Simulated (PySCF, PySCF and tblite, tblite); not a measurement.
# C₅H₆F₂: conformers and averaged spectra, part 4 of 4

PySCF and tblite. Atoms count from 0. The steps go on from the part before.

## (12) Couplings, conformer 4: B3LYP/pcJ-1+6-31G*

What the job is given:

```
{"job": {"xc": "B3LYP", "basis": {"default": "6-31G*", "H": "pcJ-1", "F": "pcJ-1"}, "nuclei": ["H", "F", "P", "Si", "B"], "kind": "j"}, "charge": 0, "multiplicity": 1}
F      1.703430    -1.060280     1.184885
C      1.647784     0.193008     0.629822
C      0.877540     0.157322    -0.689576
C     -0.546948    -0.133213    -0.463502
C     -1.646669    -0.784446    -0.663573
F     -2.333711    -1.700894    -1.319171
C     -1.755180     0.266989     0.383296
H      2.683072     0.513271     0.474427
H      1.153659     0.840843     1.361011
H      1.309394    -0.601937    -1.345377
H      0.980544     1.136987    -1.165116
H     -2.278251     1.193025     0.166853
H     -1.799053    -0.020188     1.428294
```

The log of the run:

```text
coarse grid: 11328 points
cycle   1  E = -393.6777382335  dE =  1.022e+00  |g| = 6.335e-01  |ddm| = 3.222e+00
cycle   2  E = -393.6227549761  dE =  5.498e-02  |g| = 8.873e-01  |ddm| = 1.034e+00
cycle   3  E = -393.7452914611  dE = -1.225e-01  |g| = 9.751e-02  |ddm| = 5.987e-01
cycle   4  E = -393.7467462004  dE = -1.455e-03  |g| = 5.646e-02  |ddm| = 1.377e-01
cycle   5  E = -393.7474136617  dE = -6.675e-04  |g| = 1.769e-02  |ddm| = 5.693e-02
cycle   6  E = -393.7474806231  dE = -6.696e-05  |g| = 3.868e-03  |ddm| = 1.759e-02
cycle   7  E = -393.7474839405  dE = -3.317e-06  |g| = 7.867e-04  |ddm| = 3.650e-03
final grid: 111480 points
cycle   8  E = -393.7264763635  dE = -9.490e-05  |g| = 7.383e-03  |ddm| = 2.210e-02
cycle   9  E = -393.7264656779  dE =  1.069e-05  |g| = 1.084e-02  |ddm| = 1.285e-02
cycle  10  E = -393.7264869238  dE = -2.125e-05  |g| = 1.465e-03  |ddm| = 8.027e-03
cycle  11  E = -393.7264873147  dE = -3.909e-07  |g| = 4.377e-04  |ddm| = 1.537e-03
cycle  12  E = -393.7264873470  dE = -3.228e-08  |g| = 2.307e-04  |ddm| = 5.160e-04
cycle  13  E = -393.7264873594  dE = -1.239e-08  |g| = 2.120e-05  |ddm| = 2.042e-04
cycle  14  E = -393.7264873594  dE = -8.799e-11  |g| = 9.582e-06  |ddm| = 3.016e-05
converged SCF energy = -393.7264873594

Indirect spin-spin couplings (Hz)
  i      j    bonds     total        FC       PSO       DSO        SD
  0 F    5 F    5     -0.536     0.019     0.036    -0.404    -0.187
  0 F    7 H    2     52.726    47.553     9.918    -1.260    -3.485
  0 F    8 H    2     52.956    47.712     9.863    -1.150    -3.469
  0 F    9 H    3     14.256    12.674     2.029    -0.034    -0.413
  0 F   10 H    3     41.304    43.287     0.208    -2.018    -0.174
  0 F   12 H    5      0.210     0.039    -0.050     0.288    -0.067
  5 F    8 H    5     -1.137    -0.369     0.318    -0.886    -0.200
  5 F    9 H    4      6.377     7.179    -0.452    -0.287    -0.064
  5 F   10 H    4      8.754     9.547     0.241    -1.030    -0.004
  5 F   11 H    3     -5.094    -5.947     2.941    -1.337    -0.750
  5 F   12 H    3     -5.651    -6.548     2.900    -1.344    -0.659
  7 H    8 H    2     -9.219    -8.554     1.604    -2.269         -
  7 H    9 H    3      3.073     3.218     0.330    -0.475         -
  7 H   10 H    3      3.053     3.043     0.115    -0.105         -
  7 H   11 H    5     -0.368    -0.043     0.712    -1.037         -
  7 H   12 H    5     -0.378    -0.056     0.729    -1.051         -
  8 H    9 H    3     11.927    12.865     1.845    -2.784         -
  8 H   10 H    3      0.987     1.092     0.385    -0.491         -
  8 H   12 H    5      0.207    -0.101    -0.868     1.176         -
  9 H   10 H    2    -16.357   -15.999     1.826    -2.184         -
  9 H   11 H    4     -0.610    -0.091     1.024    -1.544         -
  9 H   12 H    4     -0.899    -0.398     0.953    -1.454         -
 10 H   11 H    4      2.511     2.591     0.042    -0.122         -
 10 H   12 H    4      1.328     1.740     0.845    -1.257         -
 11 H   12 H    2      8.528     9.139     2.272    -2.883         -
```

Run time: 23 s. Hardware: 1 thread of Arm Neoverse V1, shared host; peak memory 0.81 GiB.

Key values: HOMO -6.63 eV, LUMO 0.56 eV; dipole 2.66 D.

## (13) Couplings, conformer 5: B3LYP/pcJ-1+6-31G*

What the job is given:

```
{"job": {"xc": "B3LYP", "basis": {"default": "6-31G*", "H": "pcJ-1", "F": "pcJ-1"}, "nuclei": ["H", "F", "P", "Si", "B"], "kind": "j"}, "charge": 0, "multiplicity": 1}
F     -1.773943     0.672648     1.456964
C     -1.673844    -0.490040     0.737267
C     -0.802077    -0.277683    -0.503097
C      0.597289    -0.005337    -0.131869
C      1.764593    -0.369089     0.293108
F      2.605423    -1.319682     0.662054
C      1.630766     1.098479     0.094414
H     -2.693201    -0.773614     0.455449
H     -1.240972    -1.240962     1.405719
H     -1.198397     0.564333    -1.074048
H     -0.856856    -1.182961    -1.112185
H      1.539355     1.751806     0.954942
H      2.097473     1.572589    -0.762492
```

The log of the run:

```text
coarse grid: 11328 points
cycle   1  E = -393.6752931344  dE =  1.018e+00  |g| = 6.352e-01  |ddm| = 3.222e+00
cycle   2  E = -393.6159428462  dE =  5.935e-02  |g| = 8.974e-01  |ddm| = 1.041e+00
cycle   3  E = -393.7427936086  dE = -1.269e-01  |g| = 1.058e-01  |ddm| = 6.267e-01
cycle   4  E = -393.7445608816  dE = -1.767e-03  |g| = 6.092e-02  |ddm| = 1.495e-01
cycle   5  E = -393.7453337348  dE = -7.729e-04  |g| = 1.780e-02  |ddm| = 5.937e-02
cycle   6  E = -393.7454020772  dE = -6.834e-05  |g| = 3.632e-03  |ddm| = 1.795e-02
cycle   7  E = -393.7454049909  dE = -2.914e-06  |g| = 6.999e-04  |ddm| = 3.373e-03
final grid: 111480 points
cycle   8  E = -393.7254687105  dE = -9.540e-05  |g| = 7.257e-03  |ddm| = 1.973e-02
cycle   9  E = -393.7254577840  dE =  1.093e-05  |g| = 1.074e-02  |ddm| = 1.254e-02
cycle  10  E = -393.7254789909  dE = -2.121e-05  |g| = 1.526e-03  |ddm| = 7.971e-03
cycle  11  E = -393.7254794247  dE = -4.338e-07  |g| = 4.758e-04  |ddm| = 1.605e-03
cycle  12  E = -393.7254794663  dE = -4.164e-08  |g| = 2.205e-04  |ddm| = 5.340e-04
cycle  13  E = -393.7254794772  dE = -1.088e-08  |g| = 2.046e-05  |ddm| = 1.887e-04
cycle  14  E = -393.7254794773  dE = -7.446e-11  |g| = 9.819e-06  |ddm| = 2.805e-05
converged SCF energy = -393.7254794773

Indirect spin-spin couplings (Hz)
  i      j    bonds     total        FC       PSO       DSO        SD
  0 F    5 F    5      0.259     0.200     0.601    -0.575     0.033
  0 F    7 H    2     52.635    47.499     9.869    -1.260    -3.474
  0 F    8 H    2     52.937    47.725     9.819    -1.161    -3.446
  0 F    9 H    3     14.199    12.627     2.034    -0.035    -0.427
  0 F   10 H    3     41.958    43.954     0.188    -2.015    -0.169
  0 F   12 H    5     -0.283    -0.041     0.476    -0.702    -0.016
  5 F    7 H    5      0.469     0.862     0.537    -0.880    -0.051
  5 F    8 H    5     -0.154    -0.345    -0.118     0.220     0.090
  5 F    9 H    4      5.212     6.761    -0.059    -1.328    -0.162
  5 F   10 H    4      8.318     9.140    -0.216    -0.439    -0.167
  5 F   11 H    3     -5.745    -6.584     2.914    -1.335    -0.740
  5 F   12 H    3     -5.606    -6.443     2.920    -1.357    -0.726
  7 H    8 H    2     -8.941    -8.274     1.601    -2.268         -
  7 H    9 H    3      3.647     3.771     0.304    -0.427         -
  7 H   10 H    3      2.543     2.541     0.117    -0.116         -
  8 H    9 H    3     12.114    13.053     1.847    -2.786         -
  8 H   10 H    3      1.130     1.232     0.362    -0.463         -
  8 H   11 H    5     -0.164    -0.038     0.195    -0.321         -
  8 H   12 H    5     -0.403    -0.024     0.841    -1.219         -
  9 H   10 H    2    -15.148   -14.765     1.842    -2.225         -
  9 H   11 H    4     -0.409    -0.207     0.303    -0.505         -
  9 H   12 H    4      0.552     0.626     0.014    -0.088         -
 10 H   11 H    4      0.905     1.455     1.125    -1.674         -
 10 H   12 H    4     -0.224     0.143     0.670    -1.037         -
 11 H   12 H    2      8.770     9.396     2.291    -2.917         -
```

Wall time 24 s (1 thread of Arm Neoverse V1, shared host); peak memory 0.81 GiB.

This run: HOMO -6.61 eV, LUMO 0.45 eV; dipole 2.06 D.

## (14) Averages: properties at B3LYP/pcSseg-1 in dimethylsulfoxide

What the job is given:

```
{"job": {"study": "conf", "smiles": "FCCC1=C(F)C1", "search": {"seed": 1044, "n_embed": 90, "ff_keep": 18, "window": 3.0, "nmax": 10, "temps": [200, 250, 298.15, 350, 400], "t_ref": 298.15, "order": 0.0005}, "level": {"nmr": {"xc": "B3LYP", "basis": "pcSseg-1", "solvent": "dimethylsulfoxide"}, "j": {"xc": "B3LYP", "basis": {"default": "6-31G*", "H": "pcJ-1", "F": "pcJ-1"}, "nuclei": ["H", "F", "P", "Si", "B"]}}, "kind": "conf"}, "charge": 0, "multiplicity": 1}
F      1.703430    -1.060280     1.184885
C      1.647784     0.193008     0.629822
C      0.877540     0.157322    -0.689576
C     -0.546948    -0.133213    -0.463502
C     -1.646669    -0.784446    -0.663573
F     -2.333711    -1.700894    -1.319171
C     -1.755180     0.266989     0.383296
H      2.683072     0.513271     0.474427
H      1.153659     0.840843     1.361011
H      1.309394    -0.601937    -1.345377
H      0.980544     1.136987    -1.165116
H     -2.278251     1.193025     0.166853
H     -1.799053    -0.020188     1.428294
```

The log of the run:

```text
conformer  sym    E(xTB)   E(DFT)   G(298.15 K)  weight  dipole/D
    1     C1      0.338    0.457    0.311   0.1945    0.955
    2     Cs      0.000    0.110    0.340   0.1852    1.137
    3     C1      0.564    0.358    0.279   0.2052    3.233
    4     C1      0.518    0.000    0.000   0.3288    3.305
    5     C1      0.956    0.965    0.792   0.0864    2.605

mean shielding (ppm) by class
class atoms           200 K      250 K   298.15 K      350 K      400 K
  0 F  0            417.297    417.402     417.46    417.496    417.515
  1 C  1             94.495     94.335      94.21     94.101     94.015
  2 C  2            151.288    151.299     151.31    151.321    151.331
  3 C  3             96.268     96.211     96.159     96.106     96.061
  4 C  4             27.856     27.852     27.843      27.83     27.818
  5 F  5            331.457     331.36     331.27    331.184    331.112
  6 C  6            158.059    157.988    157.934    157.886    157.849
  7 H  7,8           26.594       26.6     26.604     26.608     26.611
  8 H  9,10          28.919     28.917     28.915     28.914     28.913
  9 H  11,12         29.817     29.819     29.819      29.82      29.82
```

The search (ETKDG and KDG, MMFF94s, GFN2-xTB) embedded 90 structures, kept 9 distinct ones after the force field and 5 after xTB; 5 were carried on (window 3.0 kcal/mol at the search's own energies). Energies: B3LYP/pcSseg-1 in dimethylsulfoxide with D3(BJ).

The conformers at 298 K:

```
no.  group  mirror pair  ΔE xTB  ΔE DFT    ΔG  weight (%)  μ (D)  F0–C1–C2–C3 (°)  C1–C2–C3–C6 (°)     A, B, C (GHz)
  1     C1          yes    0.34    0.46  0.31        19.5   0.95             -176               49  7.99, 1.06, 0.98
  2     Cs           no    0.00    0.11  0.34        18.5   1.14             -180             -179  5.62, 1.25, 1.05
  3     C1          yes    0.56    0.36  0.28        20.5   3.23               71             -164  4.21, 1.64, 1.32
  4     C1          yes    0.52    0.00  0.00        32.9   3.31               68               48  5.28, 1.33, 1.28
  5     C1          yes    0.96    0.96  0.79         8.6   2.60               67              -98  4.97, 1.38, 1.31
```

Energies in kcal/mol. ΔG holds xTB vibrations and rotation, symmetry numbers and mirror pairs.

Weights (%) by temperature:

```
no.  200 K  250 K  298 K  350 K  400 K
  4   38.9   35.3   32.9   30.9   29.5
  3   19.0   20.1   20.5   20.7   20.8
  1   15.9   18.1   19.5   20.5   21.1
  2   21.8   19.9   18.5   17.4   16.6
  5    4.4    6.7    8.6   10.5   12.0
```

Other ways of weighting, at the same temperature:

```
                                  scheme    4   3   1   2   5  mean μ (D)
                         DFT free energy   33  21  19  19   9        2.37
            DFT energy, symmetry counted   38  21  18  16   7        2.48
                        DFT energy alone   33  18  15  27   6        2.30
            xTB energy, symmetry counted   20  19  27  24  10        2.06
                         xTB free energy   16  17  29  27  11        1.96
                   lowest conformer only  100   0   0   0   0        3.31
                           equal weights   20  20  20  20  20        2.25
conformers found from three starts alone    0  43   0  39  18        2.31
```

Shifts against references run at the same level (13C TMS 182.8, 1H TMS 31.81 ppm of shielding), by class of atoms, at 298 K:

```
   atoms                               environment      no. 4      no. 3      no. 1    average
      C4           fully substituted alkene carbon      155.5      154.1      154.9      155.0
      C1                       sp3 CH2 bonded to F       87.0       89.7       88.4       88.6
      C3           fully substituted alkene carbon       87.3       89.0       83.6       86.7
      C2                           allylic sp3 CH2       30.7       33.5       29.9       31.5
      C6                three-membered-ring carbon       23.8       26.0       24.2       24.9
  H7, H8        hydrogen on an sp3 CH2 bonded to F       5.24       5.26       5.10       5.20
 H9, H10            hydrogen on an allylic sp3 CH2       2.85       2.83       2.99       2.89
H11, H12  hydrogen on a three-membered-ring carbon       2.02       2.02       1.88       1.99
      F5                          vinylic fluorine  331.4 (σ)  333.2 (σ)  330.9 (σ)  331.3 (σ)
      F0                 fluorine on an sp3 carbon  415.1 (σ)  416.2 (σ)  422.7 (σ)  417.5 (σ)
```

Couplings (Hz, B3LYP/pcJ-1+6-31G*; one pair named for each class), from conformers that hold 100 % of the weight:

```
   pair  bonds  no. 4  no. 3  no. 1  average
  F0–H7      2   52.8   52.8   52.4     52.6
 H9–H10      2  -16.4  -19.9  -14.8    -17.2
  H7–H8      2   -9.2   -9.3   -8.9     -9.2
H11–H12      2    8.5    8.6    8.3      8.5
  F0–H9      3   27.8   27.9    6.8     19.9
 H7–H10      3    7.5    7.7    5.1      6.6
  H7–H9      3    2.0    1.6   12.5      5.9
 F5–H11      3   -5.4   -5.4   -5.4     -5.4
  F5–H9      4    7.6    8.2    8.0      7.9
 H9–H11      4    0.4    2.3    0.3      1.1
 H9–H12      4    0.8    0.8    0.9      0.8
```

Effective distances for nuclear Overhauser effects, ⟨r⁻⁶⟩^(−1/6) over all pairs of two classes (Å): H7···H9 2.63; H9···H11 3.78; H7···H11 3.92.

## (15) Outcome

What follows sums up all 4 parts.

| quantity | value |
| --- | --- |
| conformers | 5; the first in weight is no. 4 (C1), 33 % at 298 K |
| root-mean-square dipole | 2.60 D |
| averaged 13C shifts (B3LYP/pcSseg-1 in dimethylsulfoxide) | 155.0, 88.6, 86.7, 31.5, 24.9 ppm |
| averaged 1H shifts (B3LYP/pcSseg-1 in dimethylsulfoxide) | 5.20, 2.89, 1.99 ppm |

In words: At 298 K conformer 4 holds 33 % of the ensemble (39 % at 200 K, 29 % at 400 K). xTB puts no. 2 lowest, DFT no. 4. Among conformers over 5 %, C3 differs by 6.7 ppm, while the average moves by 0.2 ppm from 200 to 400 K. Among vicinal couplings, F0–H9 differs most between the conformers listed (27.8 for no. 4, 27.9 for no. 3, 6.8 for no. 1; average 19.9 Hz).
